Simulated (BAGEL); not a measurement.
**C2H2ClSi (SMILES C#C[SiH]Cl): UHF/6-31G(d) (density fitting with qzvpp-jkfit, spherical functions)**

Aim: the vertical doublet–quartet gap of C2H2ClSi at UHF/6-31G* (density fitting with qzvpp-jkfit, spherical functions), from 2 runs. 

The calculation is run with BAGEL 1.2.2.

1 further run of the same task is left out (it didn't finish).

## 1. Starting point

C2H2ClSi has 6 atoms, charge 0, and is taken as a doublet. As SMILES, `C#C[SiH]Cl`. The coordinates come from a PBE0-D4/def2-TZVP relaxation.

Bond lengths: C1–C2 1.209 Å, C2–Si3 1.803 Å, Si3–Cl4 2.050 Å, C1–H5 1.066 Å, Si3–H6 1.483 Å. Angles: C1–C2–Si3 173.7°, C2–Si3–Cl4 110.6°, C2–C1–H5 179.1°, C2–Si3–H6 111.0°, Cl4–Si3–H6 109.1°.

## 2. The energy at UHF/6-31G(d) (density fitting with qzvpp-jkfit, spherical functions)

calc.json

```json
{ "bagel" : [

{
  "title" : "molecule",
  "basis" : "6-31gs.json",
  "df_basis" : "qzvpp-jkfit",
  "angstrom" : "true",
  "geometry" : [
    { "atom" : "C", "xyz" : [       0.714800,       0.643200,      -1.492400 ] },
    { "atom" : "C", "xyz" : [       0.338800,       0.173700,      -0.443400 ] },
    { "atom" : "Si", "xyz" : [      -0.056100,      -0.632400,       1.120600 ] },
    { "atom" : "Cl", "xyz" : [      -1.813800,      -1.676600,       0.970900 ] },
    { "atom" : "H", "xyz" : [       1.032800,       1.066900,      -2.417800 ] },
    { "atom" : "H", "xyz" : [      -0.174500,       0.361200,       2.215700 ] }
  ]
},

{ "title" : "uhf", "nopen" : 1 },

{ "title" : "print", "file" : "orbitals.molden", "orbitals" : "true" }

]}
```

The basis set 6-31G* is read from a file made from the Basis Set Exchange's data (not shown).

Launch:

```
$ BAGEL_NUM_THREADS=1 BAGEL calc.json > calc.out
```

The log of the run:

```text
* using 1 threads per process

  ===============================================================
  ===============================================================

  *** Geometry ***

  { "atom" : "C", "xyz" : [      1.350776,      1.215472,     -2.820227 ] },
  { "atom" : "C", "xyz" : [      0.640239,      0.328245,     -0.837905 ] },
  { "atom" : "Si", "xyz" : [     -0.106014,     -1.195063,      2.117627 ] },
  { "atom" : "Cl", "xyz" : [     -3.427585,     -3.168315,      1.834735 ] },
  { "atom" : "H", "xyz" : [      1.951709,      2.016149,     -4.568980 ] },
  { "atom" : "H", "xyz" : [     -0.329757,      0.682569,      4.187066 ] },

  Number of auxiliary basis functions:      442

  Since a DF basis is specified, we compute 2- and 3-index integrals:
    o Being stored without compression. Storage requirement is 0.016 GB

  Number of basis functions:       68
  Number of electrons      :       45

    * METHOD: MOLECULE                             0.18

  *** Open-shell HF ***

  === Nuclear Repulsion ===
   164.5453537853

      * DIIS with orbital gradients will be used.

  === UHF iteration (6-31gs.json) ===
      0       -825.12214161          0.03051673           0.08
      1       -825.22620265          0.01392767           0.08
      2       -825.24434617          0.00659036           0.08
      3       -825.24879134          0.00186120           0.08
      4       -825.24948718          0.00079085           0.08
      5       -825.24976016          0.00016802           0.08
      6       -825.24987023          0.00006060           0.08
      7       -825.24992236          0.00004959           0.08
      8       -825.24998707          0.00004286           0.08
      9       -825.25011739          0.00003183           0.08
     10       -825.25025887          0.00002262           0.08
     11       -825.25037958          0.00001608           0.08
     12       -825.25042323          0.00001057           0.08
     13       -825.25045948          0.00000741           0.08
     14       -825.25047038          0.00000464           0.08
     15       -825.25047976          0.00000401           0.08
     16       -825.25048729          0.00000314           0.08
     17       -825.25049194          0.00000226           0.08
     18       -825.25049280          0.00000143           0.08
     19       -825.25049278          0.00000121           0.08
     20       -825.25049255          0.00000114           0.08
     21       -825.25049277          0.00000095           0.08
     22       -825.25049290          0.00000072           0.08
     23       -825.25049283          0.00000046           0.08
     24       -825.25049289          0.00000035           0.08
     25       -825.25049293          0.00000022           0.08
     26       -825.25049293          0.00000006           0.08
     27       -825.25049294          0.00000002           0.08
     28       -825.25049294          0.00000001           0.08
     29       -825.25049294          0.00000001           0.08
    * SCF iteration converged.

    * S^2 (UHF) is 0.8466

    * Permanent dipole moment:
           (   -0.758604,    -0.482329,     0.296450) a.u.

    * METHOD: UHF                                  2.54

    * METHOD: PRINT                                0.01

  ===============================================================
```

Wall time 2.9 s (1 thread of Arm Neoverse V1, shared host); peak memory 0.093 GiB.

## 3. The quartet

input.json

```json
{ "bagel": [

{
  "title": "molecule",
  "basis": "6-31gs.json",
  "df_basis": "qzvpp-jkfit",
  "angstrom": true,
  "geometry": [
    { "atom": "C", "xyz": [    0.714800,    0.643200,   -1.492400 ] },
    { "atom": "C", "xyz": [    0.338800,    0.173700,   -0.443400 ] },
    { "atom": "Si", "xyz": [   -0.056100,   -0.632400,    1.120600 ] },
    { "atom": "Cl", "xyz": [   -1.813800,   -1.676600,    0.970900 ] },
    { "atom": "H", "xyz": [    1.032800,    1.066900,   -2.417800 ] },
    { "atom": "H", "xyz": [   -0.174500,    0.361200,    2.215700 ] }
  ]
},
{ "title": "uhf", "nopen": 3 },
{ "title": "print", "file": "orbitals.molden", "orbitals": true }

]}
```

The basis set 6-31G* is read from a file made from the Basis Set Exchange's data (not shown).

Launch:

```
$ BAGEL_NUM_THREADS=1 BAGEL input.json > input.out
```

The log of the run:

```text
* using 1 threads per process

  ===============================================================
  ===============================================================

  *** Geometry ***

  { "atom" : "C", "xyz" : [      1.350776,      1.215472,     -2.820227 ] },
  { "atom" : "C", "xyz" : [      0.640239,      0.328245,     -0.837905 ] },
  { "atom" : "Si", "xyz" : [     -0.106014,     -1.195063,      2.117627 ] },
  { "atom" : "Cl", "xyz" : [     -3.427585,     -3.168315,      1.834735 ] },
  { "atom" : "H", "xyz" : [      1.951709,      2.016149,     -4.568980 ] },
  { "atom" : "H", "xyz" : [     -0.329757,      0.682569,      4.187066 ] },

  Number of auxiliary basis functions:      442

  Since a DF basis is specified, we compute 2- and 3-index integrals:
    o Being stored without compression. Storage requirement is 0.016 GB

  Number of basis functions:       68
  Number of electrons      :       45

    * METHOD: MOLECULE                             0.19

  *** Open-shell HF ***

  === Nuclear Repulsion ===
   164.5453537853

      * DIIS with orbital gradients will be used.

  === UHF iteration (6-31gs.json) ===
      0       -824.92397787          0.02802281           0.08
      1       -825.04538049          0.01363261           0.08
      2       -825.07800493          0.00659577           0.08
      3       -825.08576734          0.00210285           0.08
      4       -825.09008249          0.00115087           0.08
      5       -825.09152279          0.00078105           0.08
      6       -825.09242842          0.00046374           0.08
      7       -825.09273848          0.00031508           0.08
      8       -825.09292097          0.00017968           0.08
      9       -825.09297532          0.00010233           0.08
     10       -825.09299056          0.00007210           0.08
     11       -825.09299824          0.00006412           0.08
     12       -825.09300726          0.00006069           0.08
     13       -825.09301948          0.00005659           0.08
     14       -825.09304362          0.00004817           0.08
     15       -825.09306437          0.00003900           0.08
     16       -825.09307240          0.00003347           0.08
     17       -825.09307759          0.00002850           0.08
     18       -825.09308302          0.00002035           0.08
     19       -825.09308622          0.00001177           0.08
     20       -825.09308658          0.00000774           0.08
     21       -825.09308664          0.00000598           0.08
     22       -825.09308670          0.00000503           0.08
     23       -825.09308681          0.00000436           0.08
     24       -825.09308692          0.00000398           0.08
     25       -825.09308700          0.00000372           0.08
     26       -825.09308709          0.00000332           0.08
     27       -825.09308716          0.00000287           0.08
     28       -825.09308720          0.00000252           0.08
     29       -825.09308722          0.00000197           0.08
     30       -825.09308725          0.00000123           0.08
     31       -825.09308726          0.00000087           0.08
     32       -825.09308726          0.00000056           0.08
     33       -825.09308726          0.00000042           0.08
     34       -825.09308727          0.00000034           0.08
     35       -825.09308727          0.00000022           0.08
     36       -825.09308727          0.00000018           0.08
     37       -825.09308727          0.00000016           0.08
     38       -825.09308727          0.00000014           0.08
     39       -825.09308727          0.00000011           0.08
     40       -825.09308727          0.00000009           0.08
     41       -825.09308727          0.00000007           0.08
     42       -825.09308727          0.00000006           0.08
     43       -825.09308727          0.00000005           0.08
     44       -825.09308727          0.00000004           0.08
     45       -825.09308727          0.00000003           0.08
     46       -825.09308727          0.00000002           0.08
     47       -825.09308727          0.00000001           0.08
     48       -825.09308727          0.00000001           0.08
    * SCF iteration converged.

    * S^2 (UHF) is 3.8007

    * Permanent dipole moment:
           (   -0.858798,    -0.625209,     0.511550) a.u.

    * METHOD: UHF                                  4.06

    * METHOD: PRINT                                0.01

  ===============================================================
```

It took 4.5 s on 1 thread of Arm Neoverse V1, shared host; peak memory 0.092 GiB.

## 4. What came out

At UHF/6-31G* (density fitting with qzvpp-jkfit, spherical functions):

| quantity | value |
| --- | --- |
| doublet: total energy | -825.25049 Eh |
| doublet: dipole moment | 2.41 D |
| doublet: ⟨S²⟩ | 0.847 |
| quartet: total energy | -825.09309 Eh |
| quartet: dipole moment | 3.00 D |
| quartet: ⟨S²⟩ | 3.801 |
| vertical energy of the quartet above the doublet | 4.283 eV |

**Reading.** At this shape the quartet lies 4.28 eV (99 kcal/mol) above the doublet.
